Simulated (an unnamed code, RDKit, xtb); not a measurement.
# Isomers of C5H10OS, a sample narrowed down, part 2 of 2

Which of a sample of isomers of C5H10OS is the most stable in the gas at 298.15 K, and what are its properties? The sample is small against all isomers, and the most stable one of this formula need not be in it.

xtb, the unnamed code and PySCF; isolated molecules.

### 6 The relaxed candidates

| label | spin | r2SCAN-D4/def2-SVP (kcal/mol) | B3LYP-D3(BJ)/def2-SVP, relaxed (kcal/mol) | time |
| --- | --- | --- | --- | --- |
| c886c | singlet | 0.0 | 0.0 | 26 s |
| c128a | singlet | 2.5 | 2.9 | 21 s |
| c141a | singlet | 17.0 | 17.3 | 49 s |
| c681c | singlet | 17.4 | 17.4 | 20 s |
| c240b | singlet | 19.7 | 19.6 | 19 s |

c886c: Bond lengths: C2–C3 1.526 Å, C3–C4 1.525 Å, C4–C5 1.514 Å, C4–O6 1.211 Å, C1–S7 1.822 Å, C2–S7 1.828 Å, C1–H8 1.100 Å, C1–H9 1.099 Å, C1–H10 1.099 Å, C2–H11 1.100 Å, C2–H12 1.100 Å, C3–H13 1.108 Å, C3–H14 1.102 Å, C5–H15 1.098 Å, C5–H16 1.102 Å, C5–H17 1.104 Å. Some angles: C2–C3–C4 114.2°, C3–C2–S7 115.1°, C3–C4–C5 116.1°, C3–C4–O6 121.9°, C5–C4–O6 122.0°, C1–S7–C2 102.0°, C2–C3–H13 109.8°, C2–C3–H14 111.2°, C4–C3–H13 105.0°, C4–C3–H14 110.3°.

c128a: Bond lengths: C1–C2 1.540 Å, C2–C3 1.539 Å, C2–C4 1.526 Å, C2–C5 1.538 Å, C4–O6 1.204 Å, C5–S7 1.835 Å, C1–H8 1.102 Å, C1–H9 1.102 Å, C1–H10 1.100 Å, C3–H11 1.101 Å, C3–H12 1.100 Å, C3–H13 1.102 Å, C4–H14 1.124 Å, C5–H15 1.099 Å, C5–H16 1.099 Å, S7–H17 1.352 Å. Some angles: C1–C2–C3 109.9°, C1–C2–C4 107.2°, C1–C2–C5 111.8°, C3–C2–C4 107.3°, C3–C2–C5 111.9°, C4–C2–C5 108.5°, C2–C4–O6 125.6°, C2–C5–S7 116.1°, C2–C1–H8 111.1°, C2–C1–H9 111.2°.

c141a: Bond lengths: C2–C3 1.528 Å, C2–C4 1.529 Å, C4–C5 1.500 Å, C1–O6 1.407 Å, C2–O6 1.413 Å, C4–S7 1.631 Å, C1–H8 1.108 Å, C1–H9 1.107 Å, C1–H10 1.099 Å, C2–H11 1.106 Å, C3–H12 1.100 Å, C3–H13 1.099 Å, C3–H14 1.100 Å, C5–H15 1.097 Å, C5–H16 1.104 Å, C5–H17 1.102 Å. Some angles: C3–C2–C4 110.5°, C3–C2–O6 107.7°, C4–C2–O6 112.1°, C2–C4–C5 115.8°, C2–C4–S7 120.7°, C5–C4–S7 123.5°, C1–O6–C2 113.9°, C2–C3–H12 109.1°, C2–C3–H13 110.4°, C2–C3–H14 110.7°.

c681c: Some bond lengths: C1–C2 1.533 Å, C2–C3 1.525 Å, C3–C4 1.545 Å, C4–C5 1.540 Å, C1–O6 1.406 Å, C3–S7 1.881 Å, C5–S7 1.857 Å, O6–H8 0.972 Å, C1–H9 1.102 Å, C1–H10 1.113 Å, C2–H11 1.106 Å, C2–H12 1.104 Å, C3–H13 1.100 Å, C4–H14 1.100 Å, C4–H15 1.102 Å, C5–H16 1.099 Å. Some angles: C1–C2–C3 115.2°, C2–C1–O6 113.1°, C2–C3–C4 114.8°, C2–C3–S7 114.8°, C4–C3–S7 90.3°, C3–C4–C5 96.6°, C4–C5–S7 91.3°, C3–S7–C5 76.1°, C1–C2–H11 109.7°, C1–C2–H12 107.5°.

### 7 Vibrations and thermal terms

The lowest few in one piece go on as finalists (c681c, c240b drop out). In this search the thermal terms come from GFN2-xTB at its own nearest minimum. The first, c886c:

Input file start.xyz:

```xyz
17
c886c
C      0.655040    -0.480269    -1.009893
C     -1.576714     0.452329     0.470490
C     -0.860680     0.511420     1.817204
C      0.460903     1.272001     1.789566
C      1.421558     0.978448     2.922122
O      0.716438     2.078909     0.922806
S     -1.067893    -0.924226    -0.618982
H      1.327844    -0.623239    -0.151072
H      0.971357    -1.157290    -1.816412
H      0.728877     0.560589    -1.353932
H     -1.449928     1.409185    -0.058092
H     -2.654092     0.284474     0.615001
H     -1.488176     1.052533     2.552286
H     -0.712548    -0.498228     2.234075
H      2.246033     1.702967     2.916200
H      0.903975     0.993921     3.894809
H      1.828579    -0.039265     2.794273
```

Started as:

```console
xtb start.xyz --gfn 2 --ohess tight
```

What it wrote, shortened:

```text
* xtb version 6.7.1
[...]
          :  # basis functions                  44          :
[...]
          :  # electrons                        42          :
[...]
          :  Hamiltonian                  GFN2-xTB          :
[...]
          :  net charge                          0          :
          :  unpaired electrons                  0          :
[...]
   *** convergence criteria satisfied after 11 iterations ***
[...]
   *** GEOMETRY OPTIMIZATION CONVERGED AFTER 14 ITERATIONS ***
[...]
   *** convergence criteria satisfied after 3 iterations ***
[...]
         ::                     SUMMARY                     ::
         :::::::::::::::::::::::::::::::::::::::::::::::::::::
         :: total energy             -23.098980360442 Eh    ::
         :: gradient norm              0.000088578462 Eh/a0 ::
         :: HOMO-LUMO gap              2.723732333058 eV    ::
         ::.................................................::
         :: SCC energy               -23.366355139774 Eh    ::
         :: -> isotropic ES            0.029640960114 Eh    ::
         :: -> anisotropic ES          0.002202063229 Eh    ::
         :: -> anisotropic XC          0.012915331266 Eh    ::
         :: -> dispersion             -0.011831622472 Eh    ::
         :: repulsion energy           0.267374779333 Eh    ::
         :: add. restraining           0.000000000000 Eh    ::
         :: total charge              -0.000000000000 e     ::
         :::::::::::::::::::::::::::::::::::::::::::::::::::::
[...]
        21        2.0000           -0.3575663              -9.7299 (HOMO)
        22                         -0.2574712              -7.0061 (LUMO)
[...]
molecular dipole:
                 x           y           z       tot (Debye)
 q only:        0.091      -0.275       0.854
   full:        0.264      -0.057       1.092       2.859
molecular quadrupole (traceless):
[...]
          | TOTAL ENERGY              -23.098980360442 Eh   |
          | TOTAL ENTHALPY            -22.949753896166 Eh   |
          | TOTAL FREE ENERGY         -22.995219951692 Eh   |
          | GRADIENT NORM               0.000088526239 Eh/α |
[...]
```

### 8 Zero-point energy and free-energy terms

As xtb prints them, at 298.15 K, with its own treatment of low modes:

| label | SMILES | spin | lowest mode (cm⁻¹) | zero-point (kcal/mol) | G − E (kcal/mol) |
| --- | --- | --- | --- | --- | --- |
| c886c | CSCCC(C)=O | singlet | 45 | 87.1 | 65.1 |
| c128a | CC(C)(C=O)CS | singlet | 47 | 86.0 | 64.6 |
| c141a | CO[C@H](C)C(C)=S | singlet | 47 | 87.6 | 65.9 |

### 9 Last filter: a higher level

Single points at CCSD(T)/def2-SVP + MP2/def2-TZVPP - MP2/def2-SVP on the refined geometries decide the order.

c886c, CCSD(T)/def2-SVP:

Input file input.yaml:

```yaml
crystal:
  periodic: [false, false, false]
  atoms:
    - symbol: C
      position_ang: [0.655040, -0.480269, -1.009893]
    - symbol: C
      position_ang: [-1.576714, 0.452329, 0.470490]
    - symbol: C
      position_ang: [-0.860680, 0.511420, 1.817204]
    - symbol: C
      position_ang: [0.460903, 1.272001, 1.789566]
    - symbol: C
      position_ang: [1.421558, 0.978448, 2.922122]
    - symbol: O
      position_ang: [0.716438, 2.078909, 0.922806]
    - symbol: S
      position_ang: [-1.067893, -0.924226, -0.618982]
    - symbol: H
      position_ang: [1.327844, -0.623239, -0.151072]
    - symbol: H
      position_ang: [0.971357, -1.157290, -1.816412]
    - symbol: H
      position_ang: [0.728877, 0.560589, -1.353932]
    - symbol: H
      position_ang: [-1.449928, 1.409185, -0.058092]
    - symbol: H
      position_ang: [-2.654092, 0.284474, 0.615001]
    - symbol: H
      position_ang: [-1.488176, 1.052533, 2.552286]
    - symbol: H
      position_ang: [-0.712548, -0.498228, 2.234075]
    - symbol: H
      position_ang: [2.246033, 1.702967, 2.916200]
    - symbol: H
      position_ang: [0.903975, 0.993921, 3.894809]
    - symbol: H
      position_ang: [1.828579, -0.039265, 2.794273]
basis:
  gaussian: {orbitals: def2-SVP}
correlation: {method: ccsd_t, frozen_orbitals: {S: 5, C: 1, O: 1, H: 0}}
```

Started as:

```console
dft run input.yaml --threads 4 --pin off --max-ram 7830MiB --events-out events.jsonl --progress --plain --runs-dir runs
```

What it wrote, shortened:

```text
Warning: RAYON_NUM_THREADS=4 ignored (pool sized by the plan → 4); use --threads N
Functional definition: HF
  name "HF"
[...]
1541 factors; integrals over basis functions are off by at most 1.4e-3 eV
[...]
mean field -18156.09955872 eV, -667.2243521368 hartree, gradient 2.0e-6 eV, S^2 0.000000; 0 other end points of the search recorded, 0 dependent functions left out
11 core orbitals not correlated: weight in the atoms' cores, before any rotation towards them, 1.000 or more for the frozen orbitals, at most 0.000 for the correlated occupied ones
reference -18156.09955872 eV, -667.2243521368 hartree; 21, 21 occupied and 120, 120 virtual orbitals, 1541 factors
second order -27.60716748 eV of doubles, -0.00000000 eV of singles
cycle   1  -28.68693086 eV  change    -1.1e0 eV  update   1.2e-1
[...]
cycle   9  -29.63945061 eV  change   -1.9e-5 eV  update   2.5e-5
perturbative correction -0.96507351 eV, -0.0354657974 hartree
Total energy: -18186.70408285 eV, -668.3490476538 hartree
```

It took 29 s on 4 threads of Arm Neoverse V2, shared host; peak memory 1.5 GiB.

### 10 c886c at MP2/def2-TZVPP

Input file input.yaml:

```yaml
crystal:
  periodic: [false, false, false]
  atoms:
    - {symbol: C, position_ang: [0.655040, -0.480269, -1.009893]}
    - {symbol: C, position_ang: [-1.576714, 0.452329, 0.470490]}
    - {symbol: C, position_ang: [-0.860680, 0.511420, 1.817204]}
    - {symbol: C, position_ang: [0.460903, 1.272001, 1.789566]}
    - {symbol: C, position_ang: [1.421558, 0.978448, 2.922122]}
    - {symbol: O, position_ang: [0.716438, 2.078909, 0.922806]}
    - {symbol: S, position_ang: [-1.067893, -0.924226, -0.618982]}
    - {symbol: H, position_ang: [1.327844, -0.623239, -0.151072]}
    - {symbol: H, position_ang: [0.971357, -1.157290, -1.816412]}
    - {symbol: H, position_ang: [0.728877, 0.560589, -1.353932]}
    - {symbol: H, position_ang: [-1.449928, 1.409185, -0.058092]}
    - {symbol: H, position_ang: [-2.654092, 0.284474, 0.615001]}
    - {symbol: H, position_ang: [-1.488176, 1.052533, 2.552286]}
    - {symbol: H, position_ang: [-0.712548, -0.498228, 2.234075]}
    - {symbol: H, position_ang: [2.246033, 1.702967, 2.916200]}
    - {symbol: H, position_ang: [0.903975, 0.993921, 3.894809]}
    - {symbol: H, position_ang: [1.828579, -0.039265, 2.794273]}
basis:
  gaussian:
    orbitals: def2-TZVPP
correlation:
  method: mp2
  frozen_orbitals: {S: 5, C: 1, O: 1, H: 0}
```

Started as:

```console
dft run input.yaml --threads 4 --pin off --max-ram 7830MiB --events-out events.jsonl --progress --plain --runs-dir runs
```

What it wrote:

```text
Warning: RAYON_NUM_THREADS=4 ignored (pool sized by the plan → 4); use --threads N
[... 2 set-up lines as earlier in the session ...]
  exchange = exact_x
  correlation = 0
2168 factors; integrals over basis functions are off by at most 1.1e-3 eV
mean field evaluation 1: about -18162.5170 eV, gradient 4.5e1 eV
mean field evaluation 2: about -18162.8929 eV, gradient 4.5e1 eV
mean field evaluation 4: about -18168.0841 eV, gradient 6.9e0 eV
mean field evaluation 8: about -18168.2337 eV, gradient 5.8e-1 eV
mean field evaluation 16: about -18168.2360 eV, gradient 2.7e-6 eV
mean field -18168.23595580 eV, -667.6703565031 hartree, gradient 2.7e-6 eV, S^2 0.000000; 0 other end points of the search recorded, 0 dependent functions left out
11 core orbitals not correlated: weight in the atoms' cores, before any rotation towards them, 1.000 or more for the frozen orbitals, at most 0.000 for the correlated occupied ones
reference -18168.23595580 eV, -667.6703565031 hartree; 21, 21 occupied and 336, 336 virtual orbitals, 2168 factors
second order -34.30584401 eV of doubles, -0.00000000 eV of singles
Total energy: -18202.54179981 eV, -668.9310730170 hartree
```

Run time: 8.4 s. Hardware: 4 threads of Arm Neoverse V2, shared host; peak memory 1.4 GiB.

### 11 c128a at CCSD(T)/def2-SVP

Input file input.yaml:

```yaml
crystal:
  periodic: [false, false, false]
  atoms:
    - symbol: C
      position_ang: [1.814795, 0.971147, -0.382461]
    - symbol: C
      position_ang: [1.182585, -0.008437, 0.623561]
    - symbol: C
      position_ang: [-0.218208, -0.424515, 0.140456]
    - symbol: C
      position_ang: [1.003542, 0.747870, 1.936800]
    - symbol: C
      position_ang: [2.086901, -1.225658, 0.881220]
    - symbol: O
      position_ang: [1.493714, 0.444088, 2.993796]
    - symbol: S
      position_ang: [2.448332, -2.283805, -0.573184]
    - symbol: H
      position_ang: [1.173392, 1.853901, -0.533918]
    - symbol: H
      position_ang: [2.801386, 1.317873, -0.035791]
    - symbol: H
      position_ang: [1.950009, 0.470199, -1.352205]
    - symbol: H
      position_ang: [-0.883390, 0.449087, 0.053024]
    - symbol: H
      position_ang: [-0.148984, -0.893424, -0.852270]
    - symbol: H
      position_ang: [-0.685411, -1.142575, 0.833479]
    - symbol: H
      position_ang: [0.350593, 1.658744, 1.845798]
    - symbol: H
      position_ang: [3.071116, -0.885598, 1.234174]
    - symbol: H
      position_ang: [1.671833, -1.846361, 1.687004]
    - symbol: H
      position_ang: [1.258721, -2.925015, -0.614874]
basis:
  gaussian:
    orbitals: def2-SVP
correlation:
  method: ccsd_t
  frozen_orbitals: {S: 5, C: 1, O: 1, H: 0}
```

Started as:

```console
dft run input.yaml --threads 4 --pin off --max-ram 7830MiB --events-out events.jsonl --progress --plain --runs-dir runs
```

What it wrote, shortened:

```text
Warning: RAYON_NUM_THREADS=4 ignored (pool sized by the plan → 4); use --threads N
[... 2 set-up lines as earlier in the session ...]
[...]
1541 factors; integrals over basis functions are off by at most 1.4e-3 eV
[...]
mean field -18155.99139592 eV, -667.2203772269 hartree, gradient 1.7e-6 eV, S^2 0.000000; 0 other end points of the search recorded, 0 dependent functions left out
11 core orbitals not correlated: weight in the atoms' cores, before any rotation towards them, 1.000 or more for the frozen orbitals, at most 0.000 for the correlated occupied ones
reference -18155.99139592 eV, -667.2203772269 hartree; 21, 21 occupied and 120, 120 virtual orbitals, 1541 factors
second order -27.80729853 eV of doubles, -0.00000000 eV of singles
cycle   1  -28.84703197 eV  change    -1.0e0 eV  update   1.2e-1
[...]
cycle   9  -29.81208436 eV  change   -9.3e-6 eV  update   2.3e-5
perturbative correction -0.98053179 eV, -0.0360338788 hartree
Total energy: -18186.78401206 eV, -668.3519849984 hartree
```

Run time: 30 s. Hardware: 4 threads of Arm Neoverse V2, shared host; peak memory 1.5 GiB.

For c141a the log finds that unrestricted Hartree-Fock orbitals lie lower, a sign to watch the closed-shell reference there.

### 12 The ranking

Energies in kcal/mol from c886c; G adds the thermal terms to the CCSD(T)/def2-SVP + MP2/def2-TZVPP - MP2/def2-SVP energy. The columns left of the relaxed level are at the tight-binding geometries.

| label | SMILES | spin | GFN2-xTB | HF/STO-3G | r2SCAN-D4/def2-SVP | B3LYP-D3(BJ)/def2-SVP | HF/def2-SVP | MP2/def2-SVP | CCSD(T)/def2-SVP + MP2/def2-TZVPP - MP2/def2-SVP | G | share at equilibrium | T1 |
| --- | --- | --- | --- | --- | --- | --- | --- | --- | --- | --- | --- | --- |
| c886c | CSCCC(C)=O | singlet | 0.0 | 0.0 | 0.0 | 0.0 | 0.0 | 0.0 | 0.0 | 0.0 | 78.8 % | 0.012 |
| c128a | CC(C)(C=O)CS | singlet | 2.4 | 8.1 | 2.5 | 2.9 | 2.5 | -2.1 | 1.3 | 0.8 | 21.2 % | 0.012 |
| c141a | CO[C@H](C)C(C)=S | singlet | 6.5 | 21.2 | 17.0 | 17.3 | 18.1 | 16.1 | 16.7 | 17.5 | < 0.1 % | 0.014 |

Lowest found: c886c, `CSCCC(C)=O`, a singlet. Bond lengths: C2–C3 1.526 Å, C3–C4 1.525 Å, C4–C5 1.514 Å, C4–O6 1.211 Å, C1–S7 1.822 Å, C2–S7 1.828 Å, C1–H8 1.100 Å, C1–H9 1.099 Å, C1–H10 1.099 Å, C2–H11 1.100 Å, C2–H12 1.100 Å, C3–H13 1.108 Å, C3–H14 1.102 Å, C5–H15 1.098 Å, C5–H16 1.102 Å, C5–H17 1.104 Å. Some angles: C2–C3–C4 114.2°, C3–C2–S7 115.1°, C3–C4–C5 116.1°, C3–C4–O6 121.9°, C5–C4–O6 122.0°, C1–S7–C2 102.0°, C2–C3–H13 109.8°, C2–C3–H14 111.2°, C4–C3–H13 105.0°, C4–C3–H14 110.3°.

```xyz
17

C     0.6550   -0.4803   -1.0099
C    -1.5767    0.4523    0.4705
C    -0.8607    0.5114    1.8172
C     0.4609    1.2720    1.7896
C     1.4216    0.9784    2.9221
O     0.7164    2.0789    0.9228
S    -1.0679   -0.9242   -0.6190
H     1.3278   -0.6232   -0.1511
H     0.9714   -1.1573   -1.8164
H     0.7289    0.5606   -1.3539
H    -1.4499    1.4092   -0.0581
H    -2.6541    0.2845    0.6150
H    -1.4882    1.0525    2.5523
H    -0.7125   -0.4982    2.2341
H     2.2460    1.7030    2.9162
H     0.9040    0.9939    3.8948
H     1.8286   -0.0393    2.7943
```

### 13 Outcome

The summary covers parts 1 to 2.

| quantity | value |
| --- | --- |
| lowest structure found | CSCCC(C)=O, singlet |
| next finalist | CC(C)(C=O)CS, singlet, 0.8 kcal/mol higher in G |
| share at equilibrium, among the finalists | 78.8 % |
| funnel | 44 starts, 43 minima at GFN2-xTB, 18 screening runs, 5 relaxed, 3 ranked |

In words: The lowest structure found is `CSCCC(C)=O`. Its margin of 0.8 kcal/mol is inside the likely error of CCSD(T)/def2-SVP + MP2/def2-TZVPP - MP2/def2-SVP with harmonic terms (about 1.5 kcal/mol), so the order of the first two is not settled. HF/STO-3G, r2SCAN-D4/def2-SVP, B3LYP-D3(BJ)/def2-SVP and HF/def2-SVP already put its bonding pattern lowest among the structures in one piece; GFN2-xTB favours the singlet C[C@@H]1CCC[S@@]1=O (c585a, not a finalist); MP2/def2-SVP favours the singlet CC(C)(C=O)CS. 27 minima inside the window were never screened. The search is not exhaustive (a finite list of starts, one conformer a finalist), so a lower isomer can't be ruled out. Only 14 drawn patterns were tried, so whole families of isomers are missing, and the result ranks this sample alone.
